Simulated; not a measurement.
# Tl2Sn: one candidate structure, part 3 of 3

Aim: relax Tl2Sn from this start, Cu2Sb type (P4/nmm, No. 129), and see where it ends.

DFT PBE, scalar-relativistic, plane waves, PAW. The steps go on from the part before.

## (5) Changing settings: ecutrho_ratio 9

input.yaml reads:

```yaml
crystal:
  lattice:
    - [4.7614361039, 0.0, 0.0]
    - [0.0, 4.7614361039, 0.0]
    - [0.0, 0.0, 8.4243279812]
  atoms:
    - { symbol: Tl, position: [0.0, 0.0, 0.0] }
    - { symbol: Tl, position: [0.5, 0.5, 0.0] }
    - { symbol: Tl, position: [0.0, 0.5, 0.3560635506] }
    - { symbol: Tl, position: [0.5, 0.0, 0.6439364494] }
    - { symbol: Sn, position: [0.0, 0.5, 0.736010052] }
    - { symbol: Sn, position: [0.5, 0.0, 0.263989948] }
basis:
  ecutwfc: 420
  ecutrho_ratio: 9
kpoints:
  mp_grid: { grid: [8, 8, 6] }
hamiltonian:
  xc: pbe
scf:
  occupations: { method: gaussian, width: 0.1 }
output:
  forces: true
  eigenvalues: true
  stress: true
```

On the command line:

```sh
$ dft run input.yaml --threads 1 --pin off --max-ram 2560MiB --backend cpu --events-out ev --progress --plain --runs-dir out
```

Standard output, shortened:

```text
Warning: RAYON_NUM_THREADS=1 ignored (pool sized by the plan → 1); use --threads N
[...]
Pseudopotentials: kind: paw
Pseudopotential: Tl, paw, valence charge 13, recommended cutoff 420 eV (normal), Tl.paw
Pseudopotential: Sn, paw, valence charge 14, recommended cutoff 420 eV (normal), Sn.paw
Functional definition: PBE
[...]
Crystal: 6 atoms, lattice volume = 190.990 Å³
[...]
  atom   3  Tl     0.00000000     0.00000000    -0.00100209
  atom   4  Tl     0.00000000     0.00000000     0.00100209
  atom   5  Sn     0.00000000     0.00000000    -0.00205903
  atom   6  Sn     0.00000000     0.00000000     0.00205903
[...]
--- Stress (GPa, compression-positive) ---
       -0.007645       0.000000       0.000000
        0.000000      -0.007645       0.000000
        0.000000       0.000000      -0.008313
  P = ⅓ Tr σ = -0.0079 GPa (-0.079 kbar)
--- Band table (eV; the first three rows and the last of 60) ---
[...]
```

Wall time 29 s (1 thread of Arm Neoverse V1, shared host); peak memory 0.78 GiB.

| run | ending | energy change | pressure (GPa) | gap (eV) | force (eV/Å) | cycles | time |
| --- | --- | --- | --- | --- | --- | --- | --- |
| step 4 | converged | 0 | 0.0 | 0.00 | 0.00 | - | 4.1 min |
| variant | converged | 0.0 meV/atom | 0.0 | 0.00 | 0.00 | 7 | 29 s |

Changing the numerical grids leaves the energy as it was (0.0 meV/atom).

## (6) Results

This closing draws on all 3 parts. Changes of volume or cell count from the first structure of part 1.

Formation energies count from the elements, computed with the same settings in runs not shown here.

```
                          quantity                                                                      value
                              cell  a = 4.761 Å, b = 4.761 Å, c = 8.424 Å, α = 90.00°, β = 90.00°, γ = 90.00°
                       space group                                                           P4/nmm (No. 129)
                            volume                                                              31.83 Å³/atom
                   gap on the mesh                                                               none (metal)
formation energy from the elements                                                             +0.080 eV/atom
```

The space group stayed P4/nmm, and from the first guess the volume went from 25.87 to 31.83 Å³/atom. The formation energy of +0.08 eV/atom is positive, so the elements lie lower than this structure; another structure of the compound can lie lower. The runs treat Tl without spin-orbit coupling.
